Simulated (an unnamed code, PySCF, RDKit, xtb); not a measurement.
**C7H6F2: ranking a sample of isomers**

Which of a sample of isomers of C7H6F2 is the most stable in the gas at 298.15 K, and what are its properties? The sample is small against all isomers, and the most stable one of this formula need not be in it.

Plan: many cheap relaxations first (GFN2-xTB), then density-functional screening, relaxation at B3LYP/def2-SVP, vibrations (at GFN2-xTB) and a final energy. The numbers are computed, not measured.

### Step 1. Candidates

Isomers were taken from a list of plausible structures; this is a sample, not all of them. That gives 14 candidates, of which 1 could not be built in three dimensions.

```
label                               SMILES     spin
 c046           C[C@@]12C=C(F)[C@@H]1C=C2F  singlet
 c059                   C=C1C=C(F)/C1=C/CF  singlet
 c204               C#C[C@@H]1C=C(C(F)F)C1  singlet
 c361           FC[C@@]12C=C[C@@H]1C(F)=C2  singlet
 c515                 C#C[C@@H]1CC(F)=C1CF  singlet
 c557            C#CC(=C)[C@@]1(F)C[C@H]1F  singlet
 c584                   C=C=CC1=C(C(F)F)C1  singlet
 c679  FC1=C[C@@]2(F)[C@H]3[C@@H]1C[C@H]32  singlet
 c684                        CC#CCC#CC(F)F  singlet
 c695                    C=C=C=CC(=C)C(F)F  singlet
 c857                      CCC#CC1C(F)=C1F  singlet
 c942   CC1=C(F)[C@H]2[C@@H]3[C@H]2[C@]13F  singlet
 c983                        Cc1ccc(F)cc1F  singlet
```

Candidates are built by distance geometry, with a force field where one applies, in up to four conformers (letters a to d).

### Step 2. Cheap relaxation of all starts

All 21 starts are relaxed the same way. One of them, c361b (taken from a list of plausible isomers, embedded by distance geometry and MMFF94), in full:

File start.xyz:

```xyz
15
c361b
C     -1.689622    -0.662418    -2.783750
C     -0.319952    -1.133866    -2.347745
C      0.903292    -0.168963    -2.308845
C      1.098850    -0.356409    -0.977382
C     -0.047321    -1.389846    -0.813320
C      0.271053    -2.762023    -1.184392
C      0.025871    -2.676964    -2.530743
F     -2.601335    -1.496122    -2.399303
F      0.620796    -3.857485    -0.450797
H     -1.886282     0.312772    -2.425863
H     -1.769504    -0.589755    -3.869496
H      1.312700     0.432690    -3.109007
H      1.789609     0.126208    -0.321285
H     -0.866471    -1.092067    -0.150105
H      0.119041    -3.245653    -3.365857
```

Launch:

```bash
xtb start.xyz --gfn 2 --opt
```

The log of the run (excerpt; [...] marks lines left out):

```text
* xtb version 6.7.1
[...]
          :  # basis functions                  42          :
[...]
          :  # electrons                        48          :
[...]
          :  Hamiltonian                  GFN2-xTB          :
[...]
          :  net charge                          0          :
          :  unpaired electrons                  0          :
[...]
   *** convergence criteria satisfied after 11 iterations ***
[...]
   *** GEOMETRY OPTIMIZATION CONVERGED AFTER 8 ITERATIONS ***
[...]
   *** convergence criteria satisfied after 3 iterations ***
[...]
         ::                     SUMMARY                     ::
         :::::::::::::::::::::::::::::::::::::::::::::::::::::
         :: total energy             -27.399549012380 Eh    ::
         :: gradient norm              0.000338308704 Eh/a0 ::
         :: HOMO-LUMO gap              4.407728027566 eV    ::
         ::.................................................::
         :: SCC energy               -27.713219547563 Eh    ::
         :: -> isotropic ES            0.024841624899 Eh    ::
         :: -> anisotropic ES          0.000407611989 Eh    ::
         :: -> anisotropic XC          0.002452600793 Eh    ::
         :: -> dispersion             -0.011141648098 Eh    ::
         :: repulsion energy           0.313670535183 Eh    ::
         :: add. restraining           0.000000000000 Eh    ::
         :: total charge               0.000000000000 e     ::
         :::::::::::::::::::::::::::::::::::::::::::::::::::::
[...]
        24        2.0000           -0.4114406             -11.1959 (HOMO)
        25                         -0.2494596              -6.7881 (LUMO)
[...]
          | TOTAL ENERGY              -27.399549012380 Eh   |
          | GRADIENT NORM               0.000338308704 Eh/α |
          | HOMO-LUMO GAP               4.407728027566 eV   |
           -------------------------------------------------
[...]
```

### Step 3. Distinct minima at GFN2-xTB

21 of the 21 relaxations converged; 1 ended on a minimum already found. 20 distinct structures remain:

| label | start | SMILES after | spin | energy (kcal/mol) |
| --- | --- | --- | --- | --- |
| c983a | drawn | Cc1ccc(F)cc1F | singlet | 0.0 |
| c679a | drawn | FC1=C[C@@]2(F)[C@H]3[C@@H]1C[C@H]32 | singlet | 39.7 |
| c942a | drawn | CC1=C(F)[C@H]2[C@@H]3[C@H]2[C@]13F | singlet | 56.3 |
| c046a | drawn | C[C@@]12C=C(F)[C@@H]1C=C2F | singlet | 63.2 |
| c059a | drawn | C=C1C=C(F)/C1=C/CF | singlet | 65.6 |
| c059b | drawn | C=C1C=C(F)/C1=C/CF | singlet | 66.1 |
| c361b | drawn | FC[C@@]12C=C[C@@H]1C(F)=C2 | singlet | 68.4 |
| c361c | drawn | FC[C@@]12C=C[C@@H]1C(F)=C2 | singlet | 68.4 |
| c361a | drawn | FC[C@@]12C=C[C@@H]1C(F)=C2 | singlet | 68.9 |
| c515a | drawn | C#C[C@@H]1CC(F)=C1CF | singlet | 72.4 |
| c204a | drawn | C#C[C@@H]1C=C(C(F)F)C1 | singlet | 74.4 |
| c684a | drawn | CC#CCC#CC(F)F | singlet | 78.1 |
| c695a | drawn | C=C=C=CC(=C)C(F)F | singlet | 78.9 |
| c557a | drawn | C#CC(=C)[C@@]1(F)C[C@H]1F | singlet | 79.2 |
| c557b | drawn | C#CC(=C)[C@@]1(F)C[C@H]1F | singlet | 79.3 |
| c695b | drawn | C=C=C=CC(=C)C(F)F | singlet | 79.5 |
| c584b | drawn | C=C=CC1=C(C(F)F)C1 | singlet | 96.1 |
| c584d | drawn | C=C=CC1=C(C(F)F)C1 | singlet | 96.7 |
| c584c | drawn | C=C=CC1=C(C(F)F)C1 | singlet | 97.0 |
| c857a | drawn | CCC#CC1C(F)=C1F | singlet | 104.7 |

### Step 4. Second filter: single points

A choice of the minima (the low ones first, few conformers of a pattern, up to a cap) and the lowest that fell apart get a single point at r2SCAN-D4/def2-SVP on the tight-binding geometry, and one at HF/STO-3G for comparison. The lowest singlets are also tried as triplets at the same geometry (label ending in t). The first, c983a:

File input.yaml:

```yaml
crystal:
  periodic: [false, false, false]
  atoms:
    - {symbol: C, position_ang: [-0.683334, -2.403046, 1.095776]}
    - {symbol: C, position_ang: [-0.710323, -1.128324, 0.312864]}
    - {symbol: C, position_ang: [-0.129303, -1.018727, -0.943871]}
    - {symbol: C, position_ang: [-0.173710, 0.162324, -1.664088]}
    - {symbol: C, position_ang: [-0.813763, 1.256140, -1.112374]}
    - {symbol: C, position_ang: [-1.407397, 1.199544, 0.135417]}
    - {symbol: C, position_ang: [-1.342398, 0.002311, 0.821302]}
    - {symbol: F, position_ang: [-0.862857, 2.411217, -1.803310]}
    - {symbol: F, position_ang: [-1.916705, -0.064775, 2.040421]}
    - {symbol: H, position_ang: [-1.645319, -2.909763, 1.014966]}
    - {symbol: H, position_ang: [0.090160, -3.068600, 0.722939]}
    - {symbol: H, position_ang: [-0.506235, -2.199374, 2.149732]}
    - {symbol: H, position_ang: [0.369882, -1.877716, -1.366166]}
    - {symbol: H, position_ang: [0.279613, 0.242222, -2.638710]}
    - {symbol: H, position_ang: [-1.902830, 2.057128, 0.560236]}
basis:
  gaussian:
    orbitals: def2-SVP
scf:
  lower_state_search: "off"
hamiltonian:
  xc: r2scan
  dispersion: d4
```

Launch:

```bash
dft run input.yaml --threads 4 --pin off --max-ram 7830MiB --events-out events.jsonl --progress --plain --runs-dir runs
```

The log of the run (excerpt; [...] marks lines left out):

```text
Warning: RAYON_NUM_THREADS=4 ignored (pool sized by the plan → 4); use --threads N
Functional definition: r2SCAN
  name "r2SCAN"
[...]
1750 factors; their error is unknown
[...]
mean field -12774.26848848 eV, -469.4457082415 hartree, gradient 9.6e-6 eV, S^2 0.000000; 0 other end points of the search recorded, 0 dependent functions left out
reference -12774.26849791 eV, -469.4457085879 hartree; 33, 33 occupied and 123, 123 virtual orbitals, 1750 factors
Total energy: -12774.37365975 eV, -469.4495732145 hartree
Checks for a lower state left out: stability, starts, cluster_reference, orbital_swaps, neighbouring_geometries, increment
```

Wall time 2.2 s (4 threads of Arm Neoverse V1, shared host); peak memory 0.21 GiB.

Relative energies in kcal/mol, each column from its lowest structure that stays in one piece:

```
 label                               SMILES     spin  GFN2-xTB  HF/STO-3G  r2SCAN-D4/def2-SVP
 c983a                        Cc1ccc(F)cc1F  singlet       0.0        0.0                 0.0
 c679a  FC1=C[C@@]2(F)[C@H]3[C@@H]1C[C@H]32  singlet      39.7       45.8                67.8
 c942a   CC1=C(F)[C@H]2[C@@H]3[C@H]2[C@]13F  singlet      56.3       70.2                79.1
 c046a           C[C@@]12C=C(F)[C@@H]1C=C2F  singlet      63.2       70.2                80.8
c983at                        Cc1ccc(F)cc1F  triplet         –          –                96.5
c679at  FC1=C[C@@]2(F)[C@H]3[C@@H]1C[C@H]32  triplet         –          –               155.6
c942at   CC1=C(F)[C@H]2[C@@H]3[C@H]2[C@]13F  triplet         –          –               160.1
```

### Step 5. Refinement at B3LYP/def2-SVP

3 candidates are relaxed at B3LYP/def2-SVP (chosen among the lowest in one piece). The first, c983a:

input.yaml, as its differences from that of step 4:

```diff
@@ -19,8 +19,5 @@
 basis:
-  gaussian:
-    orbitals: def2-SVP
-scf:
-  lower_state_search: "off"
-hamiltonian:
-  xc: r2scan
-  dispersion: d4
+  gaussian: {orbitals: def2-SVP}
+hamiltonian: {xc: {name: B3LYP}}
+relax: {f_tol: 0.006}
+scf: {lower_state_search: off}
```

Launch:

```bash
dft run input.yaml --threads 4 --pin off --max-ram 7830MiB --events-out events.jsonl --progress --plain --runs-dir runs
```

The log of the run (excerpt; [...] marks lines left out):

```text
Warning: RAYON_NUM_THREADS=4 ignored (pool sized by the plan → 4); use --threads N
[...]
Functional definition: B3LYP
  name "B3LYP"
[...]
1787 factors; integrals over basis functions are off by at most 2.9e-4 eV
[...]
mean field -12780.93298247 eV, -469.6906238781 hartree, gradient 4.4e-6 eV, S^2 0.000000; 0 other end points of the search recorded, 0 dependent functions left out
[...]
Atom 11 at    -0.222075    -2.259002     2.098615 Å, force    -0.000478    -0.001197    -0.000904 eV/Å
Atom 12 at     0.439705    -1.864394    -1.356009 Å, force    -0.000314     0.001094     0.000579 eV/Å
Atom 13 at     0.355936     0.287533    -2.636132 Å, force    -0.000303     0.000394     0.000751 eV/Å
Atom 14 at    -1.978776     2.054996     0.532124 Å, force    -0.000052    -0.000921     0.000386 eV/Å
Dipole moment:     0.128268    -0.299893    -0.038798 e Å
Checks for a lower state left out: stability, starts, cluster_reference, orbital_swaps, neighbouring_geometries, increment
```

It took 35 s on 4 threads of Arm Neoverse V1, shared host; peak memory 0.44 GiB.

Energy change by step (eV): 0.0000, -0.0438, -0.0479, -0.0484, -0.0488, -0.0500, -0.0512, -0.0517, -0.0519, -0.0520, -0.0521, -0.0521, -0.0521.

After the run. Bond lengths: C1–C2 1.506 Å, C2–C3 1.402 Å, C3–C4 1.399 Å, C4–C5 1.392 Å, C5–C6 1.394 Å, C2–C7 1.402 Å, C6–C7 1.391 Å, C5–F8 1.340 Å, C7–F9 1.344 Å, C1–H10 1.102 Å, C1–H11 1.099 Å, C1–H12 1.102 Å, C3–H13 1.093 Å, C4–H14 1.091 Å, C6–H15 1.090 Å. Some angles: C1–C2–C3 123.2°, C1–C2–C7 120.3°, C3–C2–C7 116.5°, C2–C3–C4 122.1°, C3–C4–C5 118.6°, C4–C5–C6 121.7°, C4–C5–F8 119.5°, C6–C5–F8 118.8°, C5–C6–C7 117.7°, C2–C7–C6 123.3°.

### Step 6. After refinement

| label | spin | r2SCAN-D4/def2-SVP (kcal/mol) | B3LYP/def2-SVP, relaxed (kcal/mol) | time |
| --- | --- | --- | --- | --- |
| c983a | singlet | 0.0 | 0.0 | 35 s |
| c679a | singlet | 67.8 | 71.1 | 20 s |
| c942a | singlet | 79.1 | 82.8 | 17 s |

c983a: Bond lengths: C1–C2 1.506 Å, C2–C3 1.402 Å, C3–C4 1.399 Å, C4–C5 1.392 Å, C5–C6 1.394 Å, C2–C7 1.402 Å, C6–C7 1.391 Å, C5–F8 1.340 Å, C7–F9 1.344 Å, C1–H10 1.102 Å, C1–H11 1.099 Å, C1–H12 1.102 Å, C3–H13 1.093 Å, C4–H14 1.091 Å, C6–H15 1.090 Å. Some angles: C1–C2–C3 123.2°, C1–C2–C7 120.3°, C3–C2–C7 116.5°, C2–C3–C4 122.1°, C3–C4–C5 118.6°, C4–C5–C6 121.7°, C4–C5–F8 119.5°, C6–C5–F8 118.8°, C5–C6–C7 117.7°, C2–C7–C6 123.3°.

c679a: Some bond lengths: C1–C2 1.341 Å, C2–C3 1.491 Å, C3–C4 1.495 Å, C1–C5 1.508 Å, C4–C5 1.560 Å, C5–C6 1.584 Å, C3–C7 1.540 Å, C4–C7 1.525 Å, C6–C7 1.522 Å, C1–F8 1.332 Å, C3–F9 1.360 Å, C2–H10 1.089 Å, C4–H11 1.093 Å, C5–H12 1.097 Å, C6–H13 1.103 Å, C6–H14 1.100 Å. Some angles: C1–C2–C3 105.9°, C2–C1–C5 111.5°, C2–C1–F8 127.1°, C5–C1–F8 120.4°, C2–C3–C4 110.2°, C2–C3–C7 121.1°, C2–C3–F9 118.4°, C4–C3–C7 60.3°, C4–C3–F9 118.7°, C7–C3–F9 114.7°.

c942a: Some bond lengths: C1–C2 1.489 Å, C2–C3 1.339 Å, C3–C4 1.510 Å, C4–C5 1.523 Å, C4–C6 1.523 Å, C5–C6 1.461 Å, C2–C7 1.522 Å, C5–C7 1.516 Å, C6–C7 1.516 Å, C3–F8 1.333 Å, C7–F9 1.351 Å, C1–H10 1.104 Å, C1–H11 1.104 Å, C1–H12 1.100 Å, C4–H13 1.091 Å, C5–H14 1.091 Å. Some angles: C1–C2–C3 132.9°, C1–C2–C7 125.9°, C3–C2–C7 101.2°, C2–C3–C4 108.3°, C2–C3–F8 129.4°, C4–C3–F8 122.3°, C3–C4–C5 108.1°, C3–C4–C6 108.1°, C5–C4–C6 57.3°, C4–C5–C6 61.3°.

### Step 7. Harmonic analysis of the finalists

The lowest few in one piece go on as finalists. In this search the thermal terms come from GFN2-xTB at its own nearest minimum. The first, c983a:

File start.xyz:

```xyz
15
c983a
C     -0.688094    -2.414228     1.111672
C     -0.714911    -1.139174     0.310406
C     -0.092141    -1.005228    -0.938708
C     -0.130664     0.189709    -1.664420
C     -0.810713     1.277004    -1.123356
C     -1.447589     1.199471     0.113864
C     -1.383373    -0.008909     0.800653
F     -0.859261     2.430717    -1.803349
F     -1.992830    -0.097381     1.994774
H     -1.706276    -2.793175     1.299202
H     -0.123458    -3.197379     0.585797
H     -0.222075    -2.259002     2.098615
H      0.439705    -1.864394    -1.356009
H      0.355936     0.287533    -2.636132
H     -1.978776     2.054996     0.532124
```

Launch:

```bash
xtb start.xyz --gfn 2 --ohess tight
```

The log of the run (excerpt; [...] marks lines left out):

```text
[...]
         ::                     SUMMARY                     ::
         :::::::::::::::::::::::::::::::::::::::::::::::::::::
         :: total energy             -27.508595413281 Eh    ::
         :: gradient norm              0.000530428721 Eh/a0 ::
         :: HOMO-LUMO gap              4.389934802682 eV    ::
         ::.................................................::
         :: SCC energy               -27.859885074821 Eh    ::
         :: -> isotropic ES            0.023622030626 Eh    ::
         :: -> anisotropic ES          0.000298249244 Eh    ::
         :: -> anisotropic XC          0.001866712848 Eh    ::
         :: -> dispersion             -0.011077149642 Eh    ::
         :: repulsion energy           0.351289661541 Eh    ::
         :: add. restraining           0.000000000000 Eh    ::
         :: total charge              -0.000000000000 e     ::
         :::::::::::::::::::::::::::::::::::::::::::::::::::::
[...]
          | TOTAL ENERGY              -27.508595413283 Eh   |
          | TOTAL ENTHALPY            -27.390974656843 Eh   |
          | TOTAL FREE ENERGY         -27.432915014031 Eh   |
          | GRADIENT NORM               0.000530235830 Eh/α |
[...]
```

### Step 8. Zero-point energy and free-energy terms

As xtb prints them, at 298.15 K, with its own treatment of low modes:

```
label                               SMILES     spin  lowest mode (cm⁻¹)  zero-point (kcal/mol)  G − E (kcal/mol)
c983a                        Cc1ccc(F)cc1F  singlet                  33                   68.1              47.5
c679a  FC1=C[C@@]2(F)[C@H]3[C@@H]1C[C@H]32  singlet                 184                   69.2              49.8
c942a   CC1=C(F)[C@H]2[C@@H]3[C@H]2[C@]13F  singlet                  99                   67.7              47.4
```

### Step 9. The final energy

Each finalist gets a single point at CCSD(T)/def2-SVP + MP2/def2-TZVPP - MP2/def2-SVP.

c983a, CCSD(T)/def2-SVP:

File input.yaml:

```yaml
crystal:
  periodic: [false, false, false]
  atoms:
    - {symbol: C, position_ang: [-0.688094, -2.414228, 1.111672]}
    - {symbol: C, position_ang: [-0.714911, -1.139174, 0.310406]}
    - {symbol: C, position_ang: [-0.092141, -1.005228, -0.938708]}
    - {symbol: C, position_ang: [-0.130664, 0.189709, -1.664420]}
    - {symbol: C, position_ang: [-0.810713, 1.277004, -1.123356]}
    - {symbol: C, position_ang: [-1.447589, 1.199471, 0.113864]}
    - {symbol: C, position_ang: [-1.383373, -0.008909, 0.800653]}
    - {symbol: F, position_ang: [-0.859261, 2.430717, -1.803349]}
    - {symbol: F, position_ang: [-1.992830, -0.097381, 1.994774]}
    - {symbol: H, position_ang: [-1.706276, -2.793175, 1.299202]}
    - {symbol: H, position_ang: [-0.123458, -3.197379, 0.585797]}
    - {symbol: H, position_ang: [-0.222075, -2.259002, 2.098615]}
    - {symbol: H, position_ang: [0.439705, -1.864394, -1.356009]}
    - {symbol: H, position_ang: [0.355936, 0.287533, -2.636132]}
    - {symbol: H, position_ang: [-1.978776, 2.054996, 0.532124]}
basis:
  gaussian:
    orbitals: def2-SVP
correlation:
  method: ccsd_t
  frozen_orbitals: {C: 1, F: 1, H: 0}
magnetization:
  spin_polarized: false
  initial_magnetization: 0
```

Launch:

```bash
dft run input.yaml --threads 4 --pin off --max-ram 7830MiB --events-out events.jsonl --progress --plain --runs-dir runs
```

The log of the run (excerpt; [...] marks lines left out):

```text
Warning: RAYON_NUM_THREADS=4 ignored (pool sized by the plan → 4); use --threads N
Functional definition: HF
  name "HF"
[...]
1591 factors; integrals over basis functions are off by at most 1.4e-3 eV
[...]
mean field -12709.98842083 eV, -467.0834593258 hartree, gradient 2.1e-6 eV, S^2 0.000000; 0 other end points of the search recorded, 0 dependent functions left out; unrestricted orbitals would lower it
9 core orbitals not correlated: weight in the atoms' cores, before any rotation towards them, 1.000 or more for the frozen orbitals, at most 0.000 for the correlated occupied ones
reference -12709.98842083 eV, -467.0834593258 hartree; 24, 24 occupied and 123, 123 virtual orbitals, 1591 factors
second order -34.79449500 eV of doubles, -0.00000000 eV of singles
cycle   1  -34.95174253 eV  change   -1.6e-1 eV  update   1.4e-1
[...]
cycle   9  -36.05000016 eV  change   -4.0e-6 eV  update   2.5e-5
perturbative correction -1.31062105 eV, -0.0481644351 hartree
Total energy: -12747.34904203 eV, -468.4564368311 hartree
```

Run time: 66 s. Hardware: 4 threads of Arm Neoverse V1, shared host; peak memory 1.7 GiB.

### Step 10. c983a at MP2/def2-TZVPP

input.yaml, as its differences from that of step 9:

```diff
@@ -20,8 +20,5 @@
   gaussian:
-    orbitals: def2-SVP
+    orbitals: def2-TZVPP
 correlation:
-  method: ccsd_t
+  method: mp2
   frozen_orbitals: {C: 1, F: 1, H: 0}
-magnetization:
-  spin_polarized: false
-  initial_magnetization: 0
```

Launch:

```bash
dft run input.yaml --threads 4 --pin off --max-ram 7830MiB --events-out events.jsonl --progress --plain --runs-dir runs
```

The log of the run (excerpt; [...] marks lines left out):

```text
Warning: RAYON_NUM_THREADS=4 ignored (pool sized by the plan → 4); use --threads N
Functional definition: HF
  name "HF"
[...]
2247 factors; integrals over basis functions are off by at most 1.0e-3 eV
[...]
mean field -12724.74249327 eV, -467.6256614874 hartree, gradient 1.2e-6 eV, S^2 0.000000; 0 other end points of the search recorded, 0 dependent functions left out; unrestricted orbitals would lower it
9 core orbitals not correlated: weight in the atoms' cores, before any rotation towards them, 1.000 or more for the frozen orbitals, at most 0.000 for the correlated occupied ones
reference -12724.74249327 eV, -467.6256614874 hartree; 24, 24 occupied and 330, 330 virtual orbitals, 2247 factors
second order -43.58041990 eV of doubles, -0.00000000 eV of singles
Total energy: -12768.32291317 eV, -469.2272123789 hartree
```

Wall time 14 s (4 threads of Arm Neoverse V1, shared host); peak memory 1.5 GiB.

### Step 11. c679a at CCSD(T)/def2-SVP

File input.yaml:

```yaml
crystal:
  periodic: [false, false, false]
  atoms:
    - {symbol: C, position_ang: [-0.910446, 1.764841, 0.777167]}
    - {symbol: C, position_ang: [-0.921253, 2.561652, -0.300819]}
    - {symbol: C, position_ang: [0.457364, 3.120303, -0.408652]}
    - {symbol: C, position_ang: [1.185092, 2.951909, 0.886001]}
    - {symbol: C, position_ang: [0.474218, 1.647822, 1.363656]}
    - {symbol: C, position_ang: [1.365251, 0.869027, 0.310386]}
    - {symbol: C, position_ang: [1.693145, 2.204059, -0.342327]}
    - {symbol: F, position_ang: [-1.890654, 0.965379, 1.196054]}
    - {symbol: F, position_ang: [0.637590, 4.268897, -1.114908]}
    - {symbol: H, position_ang: [-1.722652, 2.708395, -1.023156]}
    - {symbol: H, position_ang: [1.616565, 3.763289, 1.477018]}
    - {symbol: H, position_ang: [0.526966, 1.321980, 2.410030]}
    - {symbol: H, position_ang: [0.872372, 0.081045, -0.283610]}
    - {symbol: H, position_ang: [2.257440, 0.456755, 0.803786]}
    - {symbol: H, position_ang: [2.552775, 2.436439, -0.976454]}
basis:
  gaussian: {orbitals: def2-SVP}
correlation: {method: ccsd_t, frozen_orbitals: {C: 1, F: 1, H: 0}}
```

Launch:

```bash
dft run input.yaml --threads 4 --pin off --max-ram 7830MiB --events-out events.jsonl --progress --plain --runs-dir runs
```

The log of the run (excerpt; [...] marks lines left out):

```text
Warning: RAYON_NUM_THREADS=4 ignored (pool sized by the plan → 4); use --threads N
Functional definition: HF
  name "HF"
[...]
1588 factors; integrals over basis functions are off by at most 1.4e-3 eV
[...]
mean field -12706.88293127 eV, -466.9693346898 hartree, gradient 1.4e-6 eV, S^2 0.000000; 0 other end points of the search recorded, 0 dependent functions left out; unrestricted orbitals would lower it
9 core orbitals not correlated: weight in the atoms' cores, before any rotation towards them, 1.000 or more for the frozen orbitals, at most 0.000 for the correlated occupied ones
reference -12706.88293127 eV, -466.9693346898 hartree; 24, 24 occupied and 123, 123 virtual orbitals, 1588 factors
second order -35.12215498 eV of doubles, -0.00000000 eV of singles
cycle   1  -35.42965112 eV  change   -3.1e-1 eV  update   1.3e-1
[...]
cycle   9  -36.47349275 eV  change   -9.2e-6 eV  update   2.3e-5
perturbative correction -1.26574988 eV, -0.0465154502 hartree
Total energy: -12744.62217391 eV, -468.3562262760 hartree
```

Wall time 65 s (4 threads of Arm Neoverse V1, shared host); peak memory 1.8 GiB.

For c983a, c679a, c942a the log finds that unrestricted Hartree-Fock orbitals lie lower, a sign to watch the closed-shell reference there.

(Part 1 of 2 ends here.)
